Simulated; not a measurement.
# Ta2B2O: what a guessed cell relaxes into, part 2 of 3

Aim: relax a trial structure of Ta2B2O and see where it ends.

DFT PBE, scalar-relativistic, plane waves, PAW.

### Step 4. A loose first relaxation

Input file input.yaml:

```yaml
crystal:
  lattice:
    - [4.13671423, 0.0, 0.0]
    - [-2.06835712, 3.58249961, 0.0]
    - [0.0, 0.0, 3.84230023]
  atoms:
    - { symbol: Ta, position: [0.33333333, 0.66666667, 0.2683] }
    - { symbol: Ta, position: [0.66666667, 0.33333333, 0.7317] }
    - { symbol: B, position: [0.0, 0.0, 0.3795] }
    - { symbol: B, position: [0.0, 0.0, 0.6205] }
    - { symbol: O, position: [0.0, 0.0, 0.0] }
basis:
  ecutwfc: 420
kpoints:
  mp_grid: { grid: [6, 6, 4] }
hamiltonian:
  xc: pbe
scf:
  occupations: { method: gaussian, width: 0.1 }
  lower_state_search: "off"
output:
  forces: true
  stress: true
  eigenvalues: true
relax:
  adjacent_minimum: "off"
  f_tol: 0.04
  max_steps: 70
  cell: { stress_tol: 0.4 }
```

The run is started by

```bash
> dft run input.yaml --threads 1 --pin off --max-ram 2560MiB --backend cpu --events-out ev --progress --plain --runs-dir out
```

The log of the run:

```text
Warning: RAYON_NUM_THREADS=1 ignored (pool sized by the plan → 1); use --threads N
Engine: dft, aarch64-unknown-linux-gnu
Pseudopotentials: kind: paw
Pseudopotential: Ta, paw, valence charge 13, recommended cutoff 420 eV (normal), Ta.paw
Pseudopotential: B, paw, valence charge 3, recommended cutoff 420 eV (normal), B.paw
Pseudopotential: O, paw, valence charge 6, recommended cutoff 420 eV (normal), O.paw
Functional definition: PBE
  parameter kappa = 0.804
  parameter beta = 0.06672455060314922
  exchange = pbe_x(kappa = kappa, mu = beta*pi^2/3)
  correlation = pbe_c(beta = beta)
Crystal: 5 atoms, lattice volume = 56.942 Å³
Basis set: ecut = 420 eV, 1141 PW (Γ), exchange–correlation on 60×60×54 points (8 copies of the dense FFT grid, shifted against one another)
Bands: 24, of which v1, the nominal top of the filled ones, is band 19 counted from 1 (18 counted from 0)
Symmetry: 12 space group operations
Space group: P-3m1 (ITA 164), of the structure as read, at distance tolerance 3.8e-5 Å
k-points: 24 of 144
Non-local potential: Ta, projectors of the file, l = 0: 3, l = 1: 2, l = 2: 2, l = 3: 1
Non-local potential: B, projectors of the file, l = 0: 2, l = 1: 2, l = 2: 1
Non-local potential: O, projectors of the file, l = 0: 2, l = 1: 2, l = 2: 1
PAW form: soft (Blöchl's): semilocal exchange-correlation on the pseudo side does not see the compensation charge
PAW one-centre angular grid: Ta, 590 points (default); XC on 64 Gauss nodes
PAW one-centre angular grid: B, 110 points (default); XC on 64 Gauss nodes
PAW one-centre angular grid: O, 110 points (default); XC on 64 Gauss nodes
Initial density: superposition of atomic densities (neutral atoms: chi_scale 0, normalization atom), corrected by the library's trained network
Initial wavefunctions: pseudopotential atomic-orbital guess
Functional: x = pbe(κ = 0.804, μ = 0.2195149727645171), c = pbe(β = 0.06672455060314922)
SCF iter   1: F=—  HF=-20723.316521 eV  |F-HF|=—  |Δ(HF+E_count)|=         —  Δρ=2.13e-2  dr2=1.97e-1  ethr=1.77e-3  ⟨swp⟩=5.7  Hψ=2608  notcnv=0
preconditioner: auto → Kerker (q_TF=auto, 2.550 Å⁻¹)  [metal: Δε(μ)=0.008 eV  Ē_g=7.111 eV  σ=0.100 eV  W_gap=0.05  n_scr=20 (ndim 8)  ℏωp=22.0 eV  f_vac=0.000  D(μ)=4.26/eV (n_scr^D=46)]
SCF iter   2: F=—  HF=-20723.293468 eV  |F-HF|=—  |Δ(HF+E_count)|=   2.31e-2  Δρ=1.29e-2  dr2=7.75e-2  ethr=5.18e-4  ⟨swp⟩=1.0  Hψ=769  notcnv=0  defer=1
SCF iter   3: F=—  HF=-20723.279983 eV  |F-HF|=—  |Δ(HF+E_count)|=   1.35e-2  Δρ=1.52e-3  dr2=1.88e-3  ethr=2.04e-4  ⟨swp⟩=2.3  Hψ=882  notcnv=0  defer=3
SCF iter   4: F=—  HF=-20723.279611 eV  |F-HF|=—  |Δ(HF+E_count)|=   3.73e-4  Δρ=4.08e-4  dr2=1.42e-4  ethr=4.95e-6  ⟨swp⟩=2.4  Hψ=865  notcnv=0  defer=3
SCF iter   5: F=—  HF=-20723.279578 eV  |F-HF|=—  |Δ(HF+E_count)|=   3.31e-5  Δρ=1.28e-4  dr2=6.50e-6  ethr=3.74e-7  ⟨swp⟩=2.0  Hψ=770  notcnv=0  defer=3
SCF iter   6: F=—  HF=-20723.279616 eV  |F-HF|=—  |Δ(HF+E_count)|=   3.88e-5  Δρ=3.15e-5  dr2=5.79e-7  ethr=1.71e-8  ⟨swp⟩=2.0  Hψ=802  notcnv=0  defer=5
SCF iter   7: F=-20723.279616 eV  HF=-20723.279616 eV  |F-HF|=2.63e-9  |Δ(HF+E_count)|=   4.89e-8  Δρ=6.51e-6  dr2=1.64e-8  ethr=2.63e-10  ⟨swp⟩=7.5  Hψ=2495  notcnv=0
SCF 1 converged in 7 iterations: F = -20723.279616 eV  dr2 = 1.64e-8
relax step   1: F+E_penalty+E_count = -20723.27961642 eV  Δ(F+E_penalty+E_count) = +0.000e0 eV  max|allowed force component| = 7.665e1 eV/Å  Δτ_max = 0.0000 Å  P = +62.732 GPa  Ω = 56.942 Å³  (7 SCF iters, dr2 threshold 1.00e-7 eV, accepted)
Crystal: 5 atoms, lattice volume = 61.553 Å³
Basis set: ecut = 420 eV, 1195 PW (Γ), exchange–correlation on 60×60×54 points (8 copies of the dense FFT grid, shifted against one another)
Initial density: handed on by an earlier stage of this run
Initial wavefunctions: those handed on with the density
SCF iter   1: F=—  HF=-20739.753952 eV  |F-HF|=—  |Δ(HF+E_count)|=         —  Δρ=8.58e-2  dr2=5.49e0  ethr=3.10e-3  ⟨swp⟩=7.2  Hψ=3133  notcnv=0
preconditioner: auto → Kerker (q_TF=auto, 2.518 Å⁻¹)  [metal: Δε(μ)=0.093 eV  Ē_g=7.106 eV  σ=0.100 eV  W_gap=0.41  n_scr=20 (ndim 8)  ℏωp=21.2 eV  f_vac=0.000  D(μ)=1.69/eV (n_scr^D=8)]
SCF iter   2: F=—  HF=-20738.441521 eV  |F-HF|=—  |Δ(HF+E_count)|=    1.31e0  Δρ=4.13e-2  dr2=1.28e0  ethr=3.10e-3  ⟨swp⟩=2.6  Hψ=1134  notcnv=0  defer=11
preconditioner: auto → Resta (q_TF=auto, 2.518 Å⁻¹)  ε∞=9.7  [insulator: Δε(μ)=0.201 eV  Ē_g=7.167 eV  σ=0.100 eV  W_gap=0.71  n_scr=20 (ndim 8)  ℏωp=21.2 eV  f_vac=0.000  D(μ)=1.10/eV (n_scr^D=8)  ε∞_Penn≈9.7]
SCF iter   3: F=—  HF=-20738.038400 eV  |F-HF|=—  |Δ(HF+E_count)|=   4.03e-1  Δρ=5.20e-3  dr2=1.60e-2  ethr=3.10e-3  ⟨swp⟩=2.8  Hψ=952  notcnv=0  defer=12
SCF iter   4: F=—  HF=-20738.034345 eV  |F-HF|=—  |Δ(HF+E_count)|=   4.05e-3  Δρ=1.64e-3  dr2=1.41e-3  ethr=4.21e-5  ⟨swp⟩=2.3  Hψ=980  notcnv=0  defer=9
SCF iter   5: F=—  HF=-20738.034154 eV  |F-HF|=—  |Δ(HF+E_count)|=   1.91e-4  Δρ=2.26e-4  dr2=2.73e-5  ethr=3.72e-6  ⟨swp⟩=2.4  Hψ=835  notcnv=0  defer=9
SCF iter   6: F=—  HF=-20738.034188 eV  |F-HF|=—  |Δ(HF+E_count)|=   3.38e-5  Δρ=3.98e-5  dr2=9.12e-7  ethr=7.19e-8  ⟨swp⟩=2.5  Hψ=898  notcnv=0  defer=9
SCF iter   7: F=-20738.034188 eV  HF=-20738.034188 eV  |F-HF|=2.07e-9  |Δ(HF+E_count)|=   1.72e-7  Δρ=6.19e-6  dr2=2.00e-8  ethr=1.32e-9  ⟨swp⟩=8.5  Hψ=2743  notcnv=0
SCF 2 converged in 7 iterations: F = -20738.034188 eV  dr2 = 2.00e-8
relax step   2: F+E_penalty+E_count = -20738.03418815 eV  Δ(F+E_penalty+E_count) = -1.475e1 eV  max|allowed force component| = 9.907e0 eV/Å  Δτ_max = 0.1948 Å  P = +13.693 GPa  Ω = 61.553 Å³  energy of the carried Pulay correction = -9.113e-3 eV  (7 SCF iters, dr2 threshold 5.00e-7 eV, accepted)
Crystal: 5 atoms, lattice volume = 63.733 Å³
Basis set: ecut = 420 eV, 1207 PW (Γ), exchange–correlation on 60×60×54 points (8 copies of the dense FFT grid, shifted against one another)
iter 1 solved again at ethr=9.63e-4 eV; its pass at ethr=3.10e-3 eV (dr2=3.66e-1 eV) is discarded
SCF iter   1: F=—  HF=-20738.728441 eV  |F-HF|=—  |Δ(HF+E_count)|=         —  Δρ=2.81e-2  dr2=3.70e-1  ethr=9.63e-4  ⟨swp⟩=1.0  Hψ=3516  notcnv=0
preconditioner: auto → Kerker (q_TF=auto, 2.503 Å⁻¹)  [metal: Δε(μ)=0.033 eV  Ē_g=7.179 eV  σ=0.100 eV  W_gap=0.19  n_scr=20 (ndim 8)  ℏωp=20.8 eV  f_vac=0.000  D(μ)=2.26/eV (n_scr^D=20)]
SCF iter   2: F=—  HF=-20738.650540 eV  |F-HF|=—  |Δ(HF+E_count)|=   7.79e-2  Δρ=1.46e-2  dr2=9.70e-2  ethr=9.63e-4  ⟨swp⟩=2.4  Hψ=891  notcnv=0
SCF iter   3: F=—  HF=-20738.624369 eV  |F-HF|=—  |Δ(HF+E_count)|=   2.62e-2  Δρ=1.53e-3  dr2=1.72e-3  ethr=2.55e-4  ⟨swp⟩=2.1  Hψ=927  notcnv=0
SCF iter   4: F=—  HF=-20738.624176 eV  |F-HF|=—  |Δ(HF+E_count)|=   1.93e-4  Δρ=5.26e-4  dr2=2.24e-4  ethr=4.52e-6  ⟨swp⟩=2.5  Hψ=1001  notcnv=0
SCF iter   5: F=—  HF=-20738.624192 eV  |F-HF|=—  |Δ(HF+E_count)|=   1.58e-5  Δρ=1.06e-4  dr2=1.06e-5  ethr=5.89e-7  ⟨swp⟩=2.8  Hψ=965  notcnv=0
SCF iter   6: F=-20738.624191 eV  HF=-20738.624192 eV  |F-HF|=8.05e-9  |Δ(HF+E_count)|=   1.36e-7  Δρ=2.36e-5  dr2=3.93e-7  ethr=1.32e-9  ⟨swp⟩=5.7  Hψ=2926  notcnv=0
SCF 3 converged in 6 iterations: F = -20738.624191 eV  dr2 = 3.93e-7
relax step   3: F+E_penalty+E_count = -20738.62419150 eV  Δ(F+E_penalty+E_count) = -5.900e-1 eV  max|allowed force component| = 6.625e0 eV/Å  Δτ_max = 0.1951 Å  P = +14.746 GPa  Ω = 63.733 Å³  energy of the carried Pulay correction = -1.318e-2 eV  (6 SCF iters, dr2 threshold 5.00e-7 eV, accepted)
[... from here on, the SCF cycles and remarks between the steps are left out ...]
relax step   4: F+E_penalty+E_count = -20739.08309646 eV  Δ(F+E_penalty+E_count) = -4.589e-1 eV  max|allowed force component| = 4.274e0 eV/Å  Δτ_max = 0.0530 Å  P = +7.487 GPa  Ω = 64.639 Å³  energy of the carried Pulay correction = -1.483e-2 eV  (6 SCF iters, dr2 threshold 5.00e-7 eV, accepted)
relax step   5: F+E_penalty+E_count = -20739.46620337 eV  Δ(F+E_penalty+E_count) = -3.831e-1 eV  max|allowed force component| = 1.451e-1 eV/Å  Δτ_max = 0.0411 Å  P = +2.952 GPa  Ω = 65.086 Å³  energy of the carried Pulay correction = -1.563e-2 eV  (7 SCF iters, dr2 threshold 5.00e-7 eV, accepted)
relax step   6: F+E_penalty+E_count = -20739.51151609 eV  Δ(F+E_penalty+E_count) = -4.531e-2 eV  max|allowed force component| = 1.441e-1 eV/Å  Δτ_max = 0.0132 Å  P = +1.406 GPa  Ω = 65.729 Å³  energy of the carried Pulay correction = -1.678e-2 eV  (6 SCF iters, dr2 threshold 5.00e-7 eV, accepted)
relax step   7: F+E_penalty+E_count = -20739.53707434 eV  Δ(F+E_penalty+E_count) = -2.556e-2 eV  max|allowed force component| = 8.263e-2 eV/Å  Δτ_max = 0.0069 Å  P = +2.166 GPa  Ω = 65.369 Å³  energy of the carried Pulay correction = -1.614e-2 eV  (6 SCF iters, dr2 threshold 5.00e-7 eV, accepted)
relax step   8: F+E_penalty+E_count = -20739.54167376 eV  Δ(F+E_penalty+E_count) = -4.599e-3 eV  max|allowed force component| = 2.529e-1 eV/Å  Δτ_max = 0.0056 Å  P = -0.496 GPa  Ω = 66.375 Å³  energy of the carried Pulay correction = -1.792e-2 eV  (6 SCF iters, dr2 threshold 5.00e-7 eV, accepted)
relax step   9: F+E_penalty+E_count = -20739.54360600 eV  Δ(F+E_penalty+E_count) = -1.932e-3 eV  max|allowed force component| = 2.563e-2 eV/Å  Δτ_max = 0.0053 Å  P = +0.072 GPa  Ω = 66.242 Å³  energy of the carried Pulay correction = -1.768e-2 eV  (6 SCF iters, dr2 threshold 5.00e-7 eV, accepted)
relax step  10: F+E_penalty+E_count = -20739.59872400 eV  Δ(F+E_penalty+E_count) = -5.512e-2 eV  max|allowed force component| = 6.303e-2 eV/Å  Δτ_max = 0.0000 Å  P = +0.962 GPa  Ω = 66.242 Å³  stress off target by 1.76e0 GPa  SCF on the basis re-selected at this cell (its energy is not comparable with the rows above)  (6 SCF iters)
relax step  11: F+E_penalty+E_count = -20739.60186421 eV  Δ(F+E_penalty+E_count) = -3.140e-3 eV  max|allowed force component| = 1.043e-2 eV/Å  Δτ_max = 0.0044 Å  P = +0.034 GPa  Ω = 66.707 Å³  energy of the carried Pulay correction = -5.727e-4 eV  (6 SCF iters, dr2 threshold 5.00e-7 eV, accepted)
iter 1 solved again at ethr=4.16e-8 eV; its pass at ethr=3.10e-3 eV (dr2=1.58e-5 eV) is discarded
SCF iter   1: F=—  HF=-20739.602533 eV  |F-HF|=—  |Δ(HF+E_count)|=         —  Δρ=1.51e-4  dr2=4.84e-7  ethr=4.16e-8  ⟨swp⟩=4.0  Hψ=4314  notcnv=0
preconditioner: auto → Kerker (q_TF=auto, 2.484 Å⁻¹)  [metal: Δε(μ)=0.079 eV  Ē_g=6.704 eV  σ=0.100 eV  W_gap=0.39  n_scr=20 (ndim 8)  ℏωp=20.3 eV  f_vac=0.000  D(μ)=1.67/eV (n_scr^D=8)]
SCF iter   2: F=—  HF=-20739.602593 eV  |F-HF|=—  |Δ(HF+E_count)|=   6.05e-5  Δρ=7.69e-5  dr2=1.26e-7  ethr=1.27e-9  ⟨swp⟩=2.1  Hψ=779  notcnv=0
iter 3 did not close the SCF: its close was put off for the readings that it lacked (scf_convergence_deferred on its scf_iter line)
SCF iter   3: F=-20739.602619 eV  HF=-20739.602619 eV  |F-HF|=9.59e-8  |Δ(HF+E_count)|=   2.57e-5  Δρ=5.48e-6  dr2=2.44e-9  ethr=3.32e-10  ⟨swp⟩=2.1  Hψ=711  notcnv=0
iter 4 did not close the SCF: its close was put off for the readings that it lacked (scf_convergence_deferred on its scf_iter line)
SCF iter   4: F=-20739.602619 eV  HF=-20739.602619 eV  |F-HF|=1.37e-9  |Δ(HF+E_count)|=   9.52e-8  Δρ=8.37e-7  dr2=2.93e-10  ethr=6.43e-12  ⟨swp⟩=2.0  Hψ=821  notcnv=0
iter 5 did not close the SCF: its close was put off for the readings that it lacked (scf_convergence_deferred on its scf_iter line)
SCF iter   5: F=-20739.602619 eV  HF=-20739.602619 eV  |F-HF|=3.64e-12  |Δ(HF+E_count)|=   1.42e-9  Δρ=1.55e-7  dr2=2.49e-11  ethr=1.00e-12  ⟨swp⟩=2.3  Hψ=757  notcnv=0
SCF iter   6: F=-20739.602619 eV  HF=-20739.602619 eV  |F-HF|=1.46e-11  |Δ(HF+E_count)|=  7.28e-12  Δρ=4.70e-8  dr2=3.03e-12  ethr=1.00e-12  ⟨swp⟩=2.8  Hψ=1630  notcnv=0
SCF 12 converged in 6 iterations: F = -20739.602619 eV  dr2 = 3.03e-12
relax step  12: F+E_penalty+E_count = -20739.60261927 eV  Δ(F+E_penalty+E_count) = -7.551e-4 eV  max|allowed force component| = 9.908e-3 eV/Å  Δτ_max = 0.0000 Å  P = +0.034 GPa  Ω = 66.707 Å³  stress off target by 1.50e-1 GPa  SCF on the basis re-selected at this cell (its energy is not comparable with the rows above)  (6 SCF iters)
basis re-selected at this cell: Δ(F+E_penalty+E_count) = -7.551e-4 eV, ΔP = -0.000 GPa vs the last step (what re-selecting the basis moved, of the pressure what is left beyond the Pulay correction that the steps carried, after the strain that the cell walked since its last selection, with what the two solves' SCF thresholds leave and, on support functions, any second-order correction that the steps lacked; it is no measure of the basis error at this ecutwfc). This SCF's stress stands 1.50e-1 GPa from its target on what of the cell is left free (relax.cell.stress_tol is 4.00e-1 GPa) and its largest allowed force component is 9.91e-3 eV/Å (relax.f_tol is 4.00e-2 eV/Å): within both
SCF converged after 6 iterations
Free energy (F): -20739.602619 eV
Harris-Foulkes:  -20739.602619 eV  (|F-HF|=1.46e-11)
Internal energy: -20739.594275 eV  (E = F + TS)
E sigma→0 (E₀):  -20739.598447 eV
Entropy (-TS):   -0.008344 eV (-1.669 meV/atom)
Fermi energy:    13.458092 eV
--- Per-component energies (eV) ---
  E_band       = -315.628321
  E_kinetic    = 1005.081420
  E_local      = -1994.322840  (includes V_loc(G=0)·N_el)
  E_nonlocal   = 102.663259
  E_hartree    = 707.126653
  E_xc         = -572.277043
  E_vxc        = -575.085045  (∫ρ·V_xc dr)
  E_paw        = -17109.508929  (= ΣΔE_a)
  E_vpaw       = -268.221202  (= ΣTr[D̂ρ^β])
  E_aug_tail   = 0.002747  (compensation charges beyond the density's cutoff)
  E_ewald      = -2878.359541
  E_smearing   = -0.008344  (= −TS)
  E_closure    = 0.000000  (closes the sum)
  Σ components = -20739.602619   (vs F -20739.602619, Δ=0.00e0)
--- Forces (eV/Å), atoms counted from 1 ---
  atom   1  Ta    -0.00000000     0.00000000     0.00958865
  atom   2  Ta     0.00000000    -0.00000000    -0.00958865
  atom   3  B      0.00000000    -0.00000000    -0.00990843
  atom   4  B     -0.00000000     0.00000000     0.00990843
  atom   5  O      0.00000000    -0.00000000     0.00000000
  max |Σ_I F_I| component: 3.93e-17 eV/Å
--- Stress (GPa, compression-positive) ---
       -0.023683       0.000000      -0.000000
        0.000000      -0.023683       0.000000
       -0.000000       0.000000       0.149541
  P = ⅓ Tr σ = 0.0341 GPa (0.341 kbar)
--- Band table (eV; the first three rows and the last of 24) ---
  k-point 0: bands = ["-54.3837", "-54.2219", "-21.1967", "-21.1967", "-21.0862", "-20.8105", "-20.5561", "-20.5561", "-8.9083", "1.6860", "2.8860", "6.1180", "6.1180", "10.2710", "10.2710", "10.8463", "10.8463", "11.1430", "11.2334", "15.7746", "15.7746", "16.2486", "16.2486", "16.7674"]
  k-point 1: bands = ["-54.3835", "-54.2221", "-21.1954", "-21.1954", "-21.0796", "-20.8220", "-20.5572", "-20.5572", "-8.8915", "1.0981", "3.7892", "6.2863", "6.2863", "9.2225", "9.2225", "10.5830", "11.7068", "11.7068", "12.0198", "15.1848", "15.1848", "16.0295", "16.4666", "16.4666"]
  k-point 2: bands = ["-54.3833", "-54.2223", "-21.1940", "-21.1940", "-21.0724", "-20.8342", "-20.5583", "-20.5583", "-8.8746", "0.7569", "4.5139", "6.5139", "6.5139", "8.5559", "8.5559", "10.0821", "12.2066", "12.2066", "13.3096", "14.2375", "14.4942", "14.4942", "17.0280", "17.0280"]
  k-point 23: bands = ["-54.3026", "-54.3026", "-21.3519", "-21.2584", "-21.2584", "-20.5790", "-20.5790", "-20.4463", "-8.8405", "1.3308", "4.9243", "6.1487", "6.1487", "9.1501", "9.1501", "12.0478", "12.4928", "12.4928", "12.8887", "13.5866", "13.5866", "15.2622", "15.2622", "15.3064"]
--- Relaxed structure (10 steps of the walk, 10 accepted, 2 SCFs on fresh bases) ---
  F+E_penalty+E_count = -20739.60261927 eV   max|allowed force component| = 9.908e-3 eV/Å   (the final SCF, on the basis selected at the relaxed cell)
  cell:  # Å, volume = 66.7067 Å³
    - [4.1116266955494005, 2.8692442390725367e-9, 2.3832320554723644e-17]
    - [-2.055813350259539, 3.5607731677894248, 1.920390045420805e-26]
    - [2.2136150973510197e-17, 1.2780312764571431e-17, 4.556291199319754]
  atoms:
    - { symbol: Ta, position: [0.3333333333333334, 0.6666666666666667, 0.3624945824960388] }
    - { symbol: Ta, position: [0.6666666666666667, 0.3333333333333333, 0.637505417503961] }
    - { symbol: B, position: [-2.683026633310413e-18, -1.341513318276675e-18, 0.3119024643109835] }
    - { symbol: B, position: [2.683026633310399e-18, 1.3415133182766754e-18, 0.6880975356890163] }
    - { symbol: O, position: [-4.121838299422493e-33, -7.951909470510739e-35, 9.029609203530721e-20] }
```

Wall time 25 s (1 thread of Arm Neoverse V2, shared host); peak memory 0.35 GiB.

The steps of the relaxation:

| step | E - E(step 1) (eV/cell) | largest force component (eV/Å) | pressure (GPa) | volume (Å³) |
| --- | --- | --- | --- | --- |
| 1 | 0.0000 | 76.6507 | 62.73 | 56.94 |
| 2 | -14.7546 | 9.9069 | 13.69 | 61.55 |
| 3 | -15.3446 | 6.6254 | 14.75 | 63.73 |
| 4 | -15.8035 | 4.2738 | 7.49 | 64.64 |
| 5 | -16.1866 | 0.1451 | 2.95 | 65.09 |
| 6 | -16.2319 | 0.1441 | 1.41 | 65.73 |
| 7 | -16.2575 | 0.0826 | 2.17 | 65.37 |
| 8 | -16.2621 | 0.2529 | -0.50 | 66.38 |
| 9 | -16.2640 | 0.0256 | 0.07 | 66.24 |
| 10 | -16.3191 | 0.0630 | 0.96 | 66.24 |
| 11 | -16.3222 | 0.0104 | 0.03 | 66.71 |
| 12 | -16.3230 | 0.0099 | 0.03 | 66.71 |

Step 1 is the start. Steps 10, 12 each repeat the geometry before them on a plane-wave basis chosen anew, so the energy can jump there without any move.

|  | before | after | change |
| --- | --- | --- | --- |
| a (Å) | 4.137 | 4.112 | -0.6 % |
| b (Å) | 4.137 | 4.112 | -0.6 % |
| c (Å) | 3.842 | 4.556 | +18.6 % |
| volume (Å³/atom) | 11.39 | 13.34 | +17.1 % |
| shortest distance (Å) | 0.926 | 1.421 | +53.5 % |
| space group (0.01 Å) | P-3m1 | P-3m1 | same |

Forces and stress were held to the start's 12 operations: a distortion of lower symmetry was not tested.

### Step 5. Spin check on a coarse mesh

Input file input.yaml:

```yaml
crystal:
  lattice:
    - [4.1116266955, 0.0, 0.0]
    - [-2.0558133478, 3.5607731692, 0.0]
    - [0.0, 0.0, 4.5562911993]
  atoms:
    - { symbol: Ta, position: [0.3333333333, 0.6666666667, 0.3624945825], spin: 1.0 }
    - { symbol: Ta, position: [0.6666666667, 0.3333333333, 0.6375054175], spin: 1.0 }
    - { symbol: B, position: [0.0, 0.0, 0.3119024643] }
    - { symbol: B, position: [0.0, 0.0, 0.6880975357] }
    - { symbol: O, position: [0.0, 0.0, 0.0] }
basis:
  ecutwfc: 420
kpoints:
  mp_grid: { grid: [6, 6, 4] }
hamiltonian:
  xc: pbe
scf:
  occupations: { method: gaussian, width: 0.1 }
  lower_state_search: "off"
output:
  forces: true
  stress: true
  eigenvalues: true
  populations: true
magnetization:
  spin_polarized: true
```

The run is started by

```bash
> dft run input.yaml --threads 1 --pin off --max-ram 2560MiB --backend cpu --events-out ev --progress --plain --runs-dir out
```

The log of the run, shortened:

```text
[...]
SCF converged after 15 iterations
Magnetization: 0.0000 μB (19.0000 up, 19.0000 down)
Absolute magnetization: 0.0000 μB (∫|ρ↑−ρ↓|, with the PAW one-centre terms)
Spin contamination: 0.0000 ħ² per cell (⟨S²⟩ above its minimum at these occupations)
[...]
        0.000000      -0.023715      -0.000000
       -0.000000      -0.000000       0.149527
  P = ⅓ Tr σ = 0.0340 GPa (0.340 kbar)
--- Band table (eV; the first three rows and the last of 48) ---
[... band rows left out ...]
[...]
--- Löwdin populations: 5 sites ---
  site symbol       q [e]    m [muB]
     0     Ta     12.4994     0.0000
     1     Ta     12.4994     0.0000
     2      B      3.2556     0.0000
     3      B      3.2556     0.0000
     4      O      6.3181     0.0000
  spilling = 0.004525 (of n_electrons = 38.000000)
```

Run time: 7.1 s. Hardware: 1 thread of Arm Neoverse V2, shared host; peak memory 0.36 GiB.

Per atom:

```
atom  Löwdin electrons
 Ta1             12.50
 Ta2             12.50
  B3              3.26
  B4              3.26
  O5              6.32
```

The Löwdin counts miss 0.17 of the 38 electrons, which the atomic orbitals do not span, so they are no charges.

The same cell is solved with trial moments on Ta. The largest site moment that stays is 0.00 μB and the cell's total 0.00 μB. The workflow keeps spin only above 0.25 μB on a site, so the next run goes without spin.

(Continued in part 3 of 3.)
